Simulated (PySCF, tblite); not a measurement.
**BCl2H7Si4: geometry, infrared bands and NMR shifts**

Aim: predict the infrared bands and NMR shifts of BCl2H7Si4 (`ClB(Cl)[SiH]1[SiH2][SiH2][SiH2]1`).

Computed with tblite 0.8.0 and PySCF 2.14.0, with density-fitted response routines of our own, on a single molecule in the gas phase. Atoms are numbered from 0 throughout.

## (1) The molecule as given

14 atoms, charge 0, multiplicity 1; geometry from: force field or distance geometry start.

Bonds of the start (Å): Cl0–B1 1.83, B1–Cl2 1.84, B1–Si3 1.94, Si3–Si4 2.22, Si4–Si5 2.22, Si5–Si6 2.23, Si6–Si3 2.24, Si3–H7 1.47, Si4–H8 1.47, Si4–H9 1.47, Si5–H10 1.47, Si5–H11 1.47, Si6–H12 1.48, Si6–H13 1.47.

## (2) Geometry optimisation with GFN2-xTB

What the job is given:

```
{"job": {"kind": "relax", "xc": "GFN2-xTB", "basis": "xTB"}, "charge": 0, "multiplicity": 1}
Cl    -4.136800     0.042200    -0.180400
B     -2.402300     0.606100    -0.022400
Cl    -2.010700     2.375200     0.300000
Si    -0.955600    -0.676900    -0.171300
Si     0.612700     0.017900    -1.577100
Si     2.038900     0.234500     0.115200
Si     0.480400    -0.491800     1.531700
H     -1.380600    -2.063000    -0.405100
H      0.274900     1.311900    -2.187300
H      1.019800    -1.037200    -2.517400
H      3.172100    -0.699700     0.010900
H      2.394000     1.637400     0.366500
H      0.819600    -1.799400     2.125900
H      0.073000     0.542500     2.489200
```

Started as:

```
OMP_NUM_THREADS=1 python probes_run.py task.json out
```

This one command runs all jobs of the session in turn.

Standard output:

```text
step      E/eV     max force
  0    -565.08345    2.961
  1    -565.44093    1.311
  2    -565.59544    0.769
  3    -565.66860    0.591
  4    -565.72059    0.854
  5    -565.80237    0.954
  6    -565.87807    0.692
  7    -565.94082    0.530
  8    -565.98808    0.417
  9    -566.01417    0.346
 10    -566.02400    0.346
 11    -566.03367    0.287
 12    -566.04043    0.206
 13    -566.04301    0.121
 14    -566.04409    0.104
 15    -566.04489    0.096
 16    -566.04541    0.068
 17    -566.04566    0.032
 18    -566.04575    0.033
 19    -566.04583    0.035
 20    -566.04598    0.038
 21    -566.04621    0.050
 22    -566.04649    0.048
 23    -566.04673    0.042
 24    -566.04693    0.043
 25    -566.04713    0.035
 26    -566.04736    0.043
 27    -566.04761    0.050
 28    -566.04779    0.039
 29    -566.04790    0.027
 30    -566.04799    0.036
 31    -566.04808    0.038
 32    -566.04818    0.028
 33    -566.04827    0.030
 34    -566.04833    0.022
 35    -566.04840    0.022
 36    -566.04849    0.043
 37    -566.04865    0.060
 38    -566.04888    0.062
 39    -566.04912    0.045
 40    -566.04925    0.025
 41    -566.04929    0.016
 42    -566.04932    0.020
 43    -566.04936    0.022
 44    -566.04941    0.019
 45    -566.04946    0.018
 46    -566.04948    0.012
 47    -566.04949    0.008
```

Step by step: (not every step is listed)

```
step  energy from step 0 (eV)  largest force (eV/Å)
   0                   0.0000                2.9606
   1                  -0.3575                1.3113
   2                  -0.5120                0.7688
   3                  -0.5851                0.5905
   4                  -0.6371                0.8536
   5                  -0.7189                0.9542
   6                  -0.7946                0.6916
   7                  -0.8574                0.5305
   8                  -0.9046                0.4166
  11                  -0.9502                0.2866
  14                  -0.9606                0.1036
  17                  -0.9622                0.0322
  20                  -0.9625                0.0380
  23                  -0.9633                0.0421
  26                  -0.9639                0.0426
  29                  -0.9645                0.0272
  32                  -0.9647                0.0275
  35                  -0.9650                0.0223
  38                  -0.9654                0.0624
  41                  -0.9658                0.0158
  42                  -0.9659                0.0203
  43                  -0.9659                0.0220
  44                  -0.9660                0.0188
  45                  -0.9660                0.0177
  46                  -0.9660                0.0118
  47                  -0.9660                0.0081
```

Close pairs (by a distance rule), those that changed most:

```
   bond  before (Å)  after (Å)  change (Å)
Si3–Si4       2.218      2.379      +0.161
Si3–Si6       2.235      2.378      +0.143
Si4–Si5       2.224      2.358      +0.134
Si5–Si6       2.228      2.359      +0.131
 Cl0–B1       1.831      1.728      -0.103
 B1–Cl2       1.840      1.743      -0.097
Si6–H12       1.476      1.468      -0.008
 B1–Si3       1.939      1.946      +0.007
```

The end geometry stands in the next job.

## (3) Infrared spectrum with GFN2-xTB

What the job is given:

```
{"job": {"kind": "ir", "xc": "GFN2-xTB", "basis": "xTB"}, "charge": 0, "multiplicity": 1}
Cl    -4.230922     0.138496    -0.170391
B     -2.566190     0.577176    -0.025170
Cl    -2.235257     2.263633     0.266544
Si    -1.067553    -0.656719    -0.163056
Si     0.644530     0.024107    -1.667497
Si     2.160831     0.244222     0.124819
Si     0.501327    -0.515242     1.619009
H     -1.537604    -2.032474    -0.408714
H      0.363164     1.236738    -2.445816
H      0.988641    -0.955745    -2.704544
H      3.403787    -0.536334     0.051978
H      2.665258     1.602444     0.369268
H      0.771059    -1.779521     2.314253
H      0.138252     0.388747     2.717587
```

Standard output:

```text
mode    cm-1     km/mol
  1      23.3      0.01
  2      30.9      0.05
  3      56.6      0.36
  4      77.4      0.35
  5     143.1      0.02
  6     224.9     12.94
  7     246.7      1.71
  8     284.4     30.28
  9     290.2      0.14
 10     317.6      0.90
 11     336.4      2.80
 12     371.0      5.23
 13     373.3      3.65
 14     382.0      7.51
 15     403.3     14.17
 16     407.9      0.24
 17     437.2      1.29
 18     443.3      1.36
 19     467.5      0.01
 20     470.4      0.82
 21     559.2    177.06
 22     589.0    479.56
 23     604.4    180.04
 24     608.8    270.94
 25     695.4     41.68
 26     822.4     86.31
 27     826.0    449.60
 28     846.5      9.06
 29     852.4    275.45
 30    2125.2    179.52
 31    2163.2      9.02
 32    2179.7      5.30
 33    2185.2    159.78
 34    2195.0   1068.05
 35    2196.5    282.91
 36    2200.6    118.31
```

The strongest bands and the atoms that carry them (share of the mass-weighted mode):

```
cm⁻¹  km/mol                                 atoms
 589   479.6                               H7 55 %
 604   180.0                    H11 30 %, H10 28 %
 609   270.9  H13 18 %, H8 17 %, H7 17 %, H12 13 %
 826   449.6  H13 25 %, H12 25 %, H8 23 %, H9 22 %
 852   275.4           B1 45 %, H11 16 %, H10 16 %
2125   179.5                               H7 94 %
2195  1068.0  H13 29 %, H8 28 %, H10 14 %, H9 10 %
2196   282.9  H12 40 %, H9 20 %, H13 19 %, H8 17 %
```

## (4) NMR shieldings: PBE0/pcSseg-1

The job, as its differences from that of step 3:

```diff
@@ -1,2 +1,2 @@
-{"job": {"kind": "ir", "xc": "GFN2-xTB", "basis": "xTB"}, "charge": 0, "multiplicity": 1}
+{"job": {"kind": "nmr", "xc": "PBE0", "basis": "pcSseg-1"}, "charge": 0, "multiplicity": 1}
 Cl    -4.230922     0.138496    -0.170391
```

Level: GIAO PBE0/pcSseg-1 NMR shielding, non-relativistic, gas phase.

Standard output:

```text
coarse grid: 15176 points
cycle   1  E = -2106.5391136408  dE =  4.662e-01  |g| = 2.482e-01  |ddm| = 3.615e+00
cycle   2  E = -2106.5337925877  dE =  5.321e-03  |g| = 2.949e-01  |ddm| = 5.920e-01
cycle   3  E = -2106.5565336473  dE = -2.274e-02  |g| = 4.479e-02  |ddm| = 3.585e-01
cycle   4  E = -2106.5570304346  dE = -4.968e-04  |g| = 1.849e-02  |ddm| = 8.518e-02
cycle   5  E = -2106.5571388922  dE = -1.085e-04  |g| = 3.165e-03  |ddm| = 3.298e-02
cycle   6  E = -2106.5571422529  dE = -3.361e-06  |g| = 1.378e-03  |ddm| = 7.850e-03
final grid: 120008 points
cycle   7  E = -2106.5908318224  dE = -2.342e-05  |g| = 3.719e-03  |ddm| = 2.027e-02
cycle   8  E = -2106.5908310235  dE =  7.988e-07  |g| = 3.171e-03  |ddm| = 7.776e-03
cycle   9  E = -2106.5908338147  dE = -2.791e-06  |g| = 1.085e-03  |ddm| = 5.127e-03
cycle  10  E = -2106.5908341384  dE = -3.238e-07  |g| = 1.571e-04  |ddm| = 1.325e-03
cycle  11  E = -2106.5908341452  dE = -6.772e-09  |g| = 2.971e-05  |ddm| = 2.477e-04
cycle  12  E = -2106.5908341455  dE = -2.560e-10  |g| = 9.870e-06  |ddm| = 6.066e-05
converged SCF energy = -2106.5908341455

GIAO shielding tensors (ppm)
atom      isotropic    diamagn.    paramagn.     s11        s22        s33       span
  0 Cl     553.318    1146.568    -593.250    202.292    592.322    865.341    663.050
  1 B       23.833     194.416    -170.583    -49.144     28.056     92.588    141.732
  2 Cl     560.573    1148.265    -587.692    185.538    619.200    876.982    691.444
  3 Si     437.780     881.397    -443.617    416.329    440.419    456.593     40.265
  4 Si     441.051     879.927    -438.875    409.900    412.345    500.908     91.008
  5 Si     431.845     879.772    -447.927    367.331    418.322    509.881    142.550
  6 Si     441.059     879.919    -438.861    410.081    412.170    500.925     90.844
  7 H       27.480      30.192      -2.712     23.539     26.195     32.706      9.167
  8 H       27.515      28.901      -1.386     24.206     25.928     32.411      8.205
  9 H       27.417      29.093      -1.676     24.045     25.052     33.154      9.109
 10 H       27.275      28.864      -1.589     23.935     24.769     33.120      9.185
 11 H       27.197      28.921      -1.724     24.462     24.650     32.481      8.019
 12 H       27.415      29.092      -1.678     24.047     25.048     33.150      9.103
 13 H       27.514      28.900      -1.386     24.204     25.927     32.409      8.205
```

Wall time 23 s (1 thread of Intel Xeon 6975P-C, shared host); peak memory 0.83 GiB.

The references, computed at this level on geometries of the same kind, shield at (ppm): ¹H TMS 31.72, ²⁹Si TMS 349.2, ¹¹B BF3·OEt2 100.1, ³⁵Cl HCl 950. Their shielding less the atom's gives the shift. The references are single molecules in the gas phase. Atoms listed in one row are averaged.

```
   atoms                                                    environment  σ (ppm)  δ (ppm)
     H11     hydrogen on a silicon bonded to 2 Si, in a 4-membered ring    27.20     4.52
     H10     hydrogen on a silicon bonded to 2 Si, in a 4-membered ring    27.27     4.44
 H9, H12     hydrogen on a silicon bonded to 2 Si, in a 4-membered ring    27.42     4.30
      H7  hydrogen on a silicon bonded to B, 2 Si, in a 4-membered ring    27.48     4.24
 H8, H13     hydrogen on a silicon bonded to 2 Si, in a 4-membered ring    27.51     4.20
Cl0, Cl2                                           chlorine bonded to B      557      393
      B1                                       boron bonded to 2 Cl, Si     23.8     76.2
     Si5              silicon bonded to 2 Si, 2 H, in a 4-membered ring    431.8    -82.7
     Si3             silicon bonded to B, 2 Si, H, in a 4-membered ring    437.8    -88.6
Si4, Si6              silicon bonded to 2 Si, 2 H, in a 4-membered ring    441.1    -91.9
```

Charges from the same density, by scheme (e):

```
   atoms  Mulliken    IAO  Hirshfeld  ESP fit
Cl0, Cl2     -0.16  -0.03      -0.05    -0.09
      B1      0.22  -0.11       0.07     0.13
     Si3     -0.17   0.16       0.08     0.07
Si4, Si6      0.13   0.18       0.15     0.14
     Si5      0.03   0.16       0.15     0.04
```

Mayer bond orders: Cl0–B1 1.18, B1–Cl2 1.15, B1–Si3 0.86, Si3–Si4 0.86, Si4–Si5 0.85, Si5–Si6 0.85, Si6–Si3 0.86.

Ring of atoms Si3, Si4, Si5, Si6: NICS(0) 3.9, NICS(1) 0.3, NICS(1)zz 8.7 ppm (means of both faces).

## (5) What came out

| quantity | value |
| --- | --- |
| strongest single infrared mode (GFN2-xTB) | 2195 cm⁻¹, 1068 km/mol |
| zero-point energy (GFN2-xTB) | 39.2 kcal/mol |
| ¹H shifts against TMS (PBE0/pcSseg-1, means over atoms taken as alike) | 4.52, 4.44, 4.30, 4.24, 4.20 ppm |
| ³⁵Cl shifts against HCl (PBE0/pcSseg-1, means over atoms taken as alike) | 393 ppm |
| ¹¹B shifts against BF3·OEt2 (PBE0/pcSseg-1) | 76.2 ppm |
| ²⁹Si shifts against TMS (PBE0/pcSseg-1, means over atoms taken as alike) | -82.7, -88.6, -91.9 ppm |

In words: The optimisation took 47 steps and gained 0.966 eV; among the close pairs (by a distance rule), Si3–Si4 changed most, from 2.218 to 2.379 Å. All 36 modes are real, so the xTB geometry is a minimum. GFN2-xTB is a fitted tight-binding method: band positions and strengths are rough. Its intensities can rank the bands wrongly. At PBE0/pcSseg-1: Shielding is most anisotropic at Cl0, Cl2 (span 677 ppm, paramagnetic term -590 ppm).
